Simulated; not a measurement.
Nudged elastic band run: Si14SnO32

input.yaml

```yaml
crystal:
  lattice:
    - [0.097968, 6.15245, 6.154841]
    - [0.097968, -6.15245, 6.154841]
    - [7.0666, 0.0, 0.0]
  atoms:
    - { symbol: Si, position: [0.15800903, 0.91307038, 0.64524109] }
    - { symbol: Si, position: [0.33655489, 0.06623521, 0.10047867] }
    - { symbol: Si, position: [0.30999822, 0.61360504, 0.84939724] }
    - { symbol: Si, position: [0.14800892, 0.42311973, 0.41364587] }
    - { symbol: Si, position: [0.36254818, 0.17359518, 0.52117251] }
    - { symbol: Si, position: [0.56653724, 0.39223442, 0.73425548] }
    - { symbol: Si, position: [0.12867123, 0.32809094, 1.00586154] }
    - { symbol: Si, position: [0.92110299, 0.13233681, 0.78353701] }
    - { symbol: O, position: [0.77497776, 0.23751126, 0.2230764] }
    - { symbol: O, position: [0.48354242, -0.00712529, -0.00094476] }
    - { symbol: O, position: [0.01275858, 0.75396045, 0.14417446] }
    - { symbol: O, position: [0.48617919, 0.75231944, 0.37543683] }
    - { symbol: O, position: [0.59806999, 0.34799019, 0.95229199] }
    - { symbol: O, position: [0.38531268, 0.14296426, 0.29684447] }
    - { symbol: O, position: [0.90761974, 0.20242236, 0.57512704] }
    - { symbol: O, position: [0.09063514, 0.32512107, 0.23222972] }
    - { symbol: O, position: [0.31503049, 0.01153068, 0.61472239] }
    - { symbol: O, position: [0.21601777, 0.91361427, 0.13544967] }
    - { symbol: O, position: [0.17879999, 0.49272586, 0.92348769] }
    - { symbol: O, position: [0.27242749, 0.54567296, 0.33902949] }
    - { symbol: O, position: [0.2624116, 0.20070587, 0.97186001] }
    - { symbol: O, position: [0.05228421, 1.00239784, 0.79832823] }
    - { symbol: O, position: [0.22529412, 0.29780679, 0.55343252] }
    - { symbol: O, position: [0.43312121, 0.52315485, 0.7157143] }
    - { symbol: Si, position: [0.69440557, 0.38813366, 0.14133989] }
    - { symbol: Si, position: [0.85676705, 0.58110671, 0.60606946] }
    - { symbol: Sn, position: [0.88682019, 0.0718032, 0.35976267] }
    - { symbol: Si, position: [0.6361714, 0.92750952, 0.89864294] }
    - { symbol: Si, position: [0.86298334, 0.68892079, 0.01595387] }
    - { symbol: Si, position: [0.63456256, 0.81588894, 0.48426956] }
    - { symbol: Si, position: [0.43384108, 0.60595702, 0.25392694] }
    - { symbol: O, position: [0.2235869, 0.75039875, 0.7338239] }
    - { symbol: O, position: [0.00972597, 0.51099158, 0.51480349] }
    - { symbol: O, position: [0.51431936, 0.24140411, 0.618917] }
    - { symbol: O, position: [0.97135584, 0.27399478, 0.91283276] }
    - { symbol: O, position: [0.04708347, 0.91815002, 0.46194968] }
    - { symbol: O, position: [0.90388946, 0.67502808, 0.7943437] }
    - { symbol: O, position: [0.40664814, 0.6609507, 0.03569049] }
    - { symbol: O, position: [0.59353033, 0.83708527, 0.70792771] }
    - { symbol: O, position: [0.82475222, 0.5226417, 0.10310814] }
    - { symbol: O, position: [0.7283756, 0.45423699, 0.65391327] }
    - { symbol: O, position: [0.68779223, 0.9762157, 0.39290725] }
    - { symbol: O, position: [0.75889867, 0.06278188, 0.85730959] }
    - { symbol: O, position: [0.77827878, 0.69944703, 0.45996704] }
    - { symbol: O, position: [0.56193579, 0.4702387, 0.27298395] }
    - { symbol: O, position: [0.72210806, 0.80786651, 0.04210704] }
    - { symbol: O, position: [1.05137763, -0.08715484, 0.11308728] }
basis:
  ecutwfc: 500.0
kpoints:
  mp_grid: { grid: [1, 1, 2] }
hamiltonian:
  xc: r2scan
  pseudopotentials: { kind: paw, paw: { folder: soft_1 } }
scf:
  occupations: { method: fermi_dirac, width: 0.02 }
  lower_state_search: "off"
  max_iter: 67
neb:
  images: 2
  f_tol: 0.05
  max_iterations: 21
  order_check: false
  climbing: false
  final_atoms:
    - { symbol: Si, position: [0.18023715, 0.8845754, 0.67198379] }
    - { symbol: Si, position: [0.34777302, 0.07601648, 0.11042332] }
    - { symbol: Si, position: [0.34160575, 0.60001437, 0.85405401] }
    - { symbol: Si, position: [0.14413245, 0.42496769, 0.38480305] }
    - { symbol: Si, position: [0.36826652, 0.16920681, 0.50849705] }
    - { symbol: Si, position: [0.57694347, 0.37108717, 0.74317524] }
    - { symbol: Si, position: [0.14559681, 0.324419, 0.9663894] }
    - { symbol: Si, position: [0.94511294, 0.10047406, 0.75000194] }
    - { symbol: O, position: [0.75065443, 0.24532535, 0.26866335] }
    - { symbol: O, position: [0.48394693, -0.01032574, -0.00971301] }
    - { symbol: O, position: [-0.01827308, 0.76435601, 0.13368112] }
    - { symbol: O, position: [0.49672316, 0.76320466, 0.36647625] }
    - { symbol: O, position: [0.58929701, 0.33428598, 0.97005219] }
    - { symbol: O, position: [0.43560298, 0.14448724, 0.29525329] }
    - { symbol: O, position: [0.94859279, 0.10469232, 0.52225523] }
    - { symbol: O, position: [0.09083606, 0.35217554, 0.18462331] }
    - { symbol: O, position: [0.2967515, 0.01531458, 0.594481] }
    - { symbol: O, position: [0.19275663, 0.99679322, 0.19051179] }
    - { symbol: O, position: [0.19793226, 0.48648826, 0.87799287] }
    - { symbol: O, position: [0.25893879, 0.5685348, 0.35264721] }
    - { symbol: O, position: [0.29356461, 0.21336056, 0.96727075] }
    - { symbol: O, position: [0.05995705, 0.96404975, 0.82064777] }
    - { symbol: O, position: [0.23501203, 0.29827839, 0.50721496] }
    - { symbol: O, position: [0.46959949, 0.52207281, 0.71630331] }
    - { symbol: Si, position: [0.66177511, 0.40526884, 0.15489594] }
    - { symbol: Si, position: [0.85957799, 0.54891044, 0.61962426] }
    - { symbol: Sn, position: [0.98996008, -0.06213101, 0.31397807] }
    - { symbol: Si, position: [0.63677378, 0.94045612, 0.87435432] }
    - { symbol: Si, position: [0.85558736, 0.683223, 0.01097108] }
    - { symbol: Si, position: [0.65526242, 0.82006877, 0.4626314] }
    - { symbol: Si, position: [0.4272341, 0.61053595, 0.27692194] }
    - { symbol: O, position: [0.28678784, 0.76037609, 0.77343274] }
    - { symbol: O, position: [-0.00606313, 0.47947964, 0.49274797] }
    - { symbol: O, position: [0.50877229, 0.2251765, 0.63792604] }
    - { symbol: O, position: [1.00706332, 0.25829989, 0.84313828] }
    - { symbol: O, position: [0.0830253, 0.80719127, 0.50826516] }
    - { symbol: O, position: [0.9217677, 0.6266502, 0.80902838] }
    - { symbol: O, position: [0.4243903, 0.63118835, 0.05162456] }
    - { symbol: O, position: [0.600894, 0.90013112, 0.65730336] }
    - { symbol: O, position: [0.79485025, 0.52553446, 0.11730318] }
    - { symbol: O, position: [0.74732223, 0.40460813, 0.66672226] }
    - { symbol: O, position: [0.75558739, 0.93211245, 0.32823604] }
    - { symbol: O, position: [0.7756426, 0.07003139, 0.85449828] }
    - { symbol: O, position: [0.75986881, 0.67126058, 0.50349161] }
    - { symbol: O, position: [0.54101511, 0.46164862, 0.31184038] }
    - { symbol: O, position: [0.70532933, 0.78860241, -0.02554822] }
    - { symbol: O, position: [0.85250398, 0.192271, 0.15591655] }
```

Command:

```bash
$ dft run input.yaml --threads 4 --pin off --max-ram 10240MiB --backend cpu --events-out ev --progress --plain --runs-dir out
```

Output, in part (warnings, iteration lines):

```
NEB end point (image 0): max|allowed force component| = 2.686e-2 eV/Å (the criterion of neb.relax_end_points is 1.000e-2)
NEB end point (image 3): max|allowed force component| = 2.223e-2 eV/Å (the criterion of neb.relax_end_points is 1.000e-2)
NEB iter   1: max|band force component| = 1.357e1 eV/Å  barrier→ = 5.7721 eV  barrier← = 6.4099 eV  Δτ_max = 0.1838 Å  (93 SCF iters)
NEB iter   2: max|band force component| = 3.481e0 eV/Å  barrier→ = 3.6309 eV  barrier← = 4.2688 eV  Δτ_max = 0.2000 Å  (45 SCF iters)
NEB iter   3: max|band force component| = 2.703e0 eV/Å  barrier→ = 2.2545 eV  barrier← = 2.8923 eV  Δτ_max = 0.2000 Å  (38 SCF iters)
NEB iter   4: max|band force component| = 6.893e0 eV/Å  barrier→ = 1.9501 eV  barrier← = 2.5880 eV  Δτ_max = 0.1002 Å  (37 SCF iters)
NEB iter   5: max|band force component| = 1.859e0 eV/Å  barrier→ = 1.5334 eV  barrier← = 2.1713 eV  Δτ_max = 0.1773 Å  (38 SCF iters)
NEB iter   6: max|band force component| = 1.067e0 eV/Å  barrier→ = 1.4777 eV  barrier← = 2.1155 eV  Δτ_max = 0.1672 Å  (34 SCF iters)
NEB iter   7: max|band force component| = 8.451e-1 eV/Å  barrier→ = 1.3414 eV  barrier← = 1.9792 eV  Δτ_max = 0.1960 Å  (35 SCF iters)
NEB iter   8: max|band force component| = 8.011e-1 eV/Å  barrier→ = 1.2617 eV  barrier← = 1.8995 eV  Δτ_max = 0.0806 Å  (40 SCF iters)
NEB iter   9: max|band force component| = 5.041e-1 eV/Å  barrier→ = 1.1359 eV  barrier← = 1.7737 eV  Δτ_max = 0.1101 Å  (34 SCF iters)
NEB iter  10: max|band force component| = 3.707e-1 eV/Å  barrier→ = 1.0682 eV  barrier← = 1.7061 eV  Δτ_max = 0.0394 Å  (42 SCF iters)
NEB iter  11: max|band force component| = 1.958e-1 eV/Å  barrier→ = 1.0465 eV  barrier← = 1.6844 eV  Δτ_max = 0.2000 Å  (32 SCF iters)
NEB iter  12: max|band force component| = 3.825e-1 eV/Å  barrier→ = 1.2379 eV  barrier← = 1.8758 eV  Δτ_max = 0.1008 Å  (41 SCF iters)
NEB iter  13: max|band force component| = 3.569e-1 eV/Å  barrier→ = 1.2588 eV  barrier← = 1.8967 eV  Δτ_max = 0.1021 Å  (34 SCF iters)
NEB iter  14: max|band force component| = 2.303e-1 eV/Å  barrier→ = 1.2972 eV  barrier← = 1.9351 eV  Δτ_max = 0.1011 Å  (36 SCF iters)
NEB iter  15: max|band force component| = 5.120e-1 eV/Å  barrier→ = 1.4342 eV  barrier← = 2.0720 eV  Δτ_max = 0.0503 Å  (32 SCF iters)
NEB iter  16: max|band force component| = 6.091e-1 eV/Å  barrier→ = 1.4774 eV  barrier← = 2.1152 eV  Δτ_max = 0.0250 Å  (35 SCF iters)
NEB iter  17: max|band force component| = 1.250e-1 eV/Å  barrier→ = 1.5069 eV  barrier← = 2.1448 eV  Δτ_max = 0.0499 Å  (35 SCF iters)
NEB iter  18: max|band force component| = 1.600e-1 eV/Å  barrier→ = 1.4928 eV  barrier← = 2.1307 eV  Δτ_max = 0.0251 Å  (33 SCF iters)
NEB iter  19: max|band force component| = 9.946e-2 eV/Å  barrier→ = 1.5088 eV  barrier← = 2.1466 eV  Δτ_max = 0.0250 Å  (33 SCF iters)
NEB iter  20: max|band force component| = 9.271e-2 eV/Å  barrier→ = 1.5051 eV  barrier← = 2.1429 eV  Δτ_max = 0.0250 Å  (33 SCF iters)
NEB iter  21: max|band force component| = 9.386e-2 eV/Å  barrier→ = 1.4774 eV  barrier← = 2.1153 eV  Δτ_max = 0.0125 Å  (31 SCF iters)
Error: NEB band did not converge after 21 iterations: max|band force component| = 9.39e-2 eV/Å (threshold 5.0e-2); raise `neb.max_iterations` in a new run, which can start from the last band evaluated (`neb.initial_path`, with `crystal.atoms` and `neb.final_atoms` set to its first and last images), …
```

The run ended unconverged. The band didn't meet its force threshold, so its energies are provisional: the largest band force was still 0.09 eV/Å, and over the last iterations the top moved between 1.48 and 1.51 eV. Neighbouring images lie up to 2.3 Å apart, so the band is torn or far too coarse. Limits of this set-up: coarse k mesh, no spin, though dangling bonds at a vacancy may carry it, a small cell, in which the defect meets its images, a typed lattice constant that wasn't relaxed here.

Final band (atoms are numbered from 1 in the order of the input):

```
image  path coordinate (Å)  energy (eV)  O9–Sn27 (Å)  O11–O47 (Å)  O18–O47 (Å)
    0                 0.00         0.00         1.99         1.44         1.44
    1                 2.33         0.92         2.09         2.26         1.29
    2                 4.65         1.48         2.65         2.85         3.00
    3                 6.98        -0.64         3.40         3.89         3.42
```

The run took 27 min on 4 threads of Arm Neoverse V1, with other jobs on the host, peak memory 4 GiB.
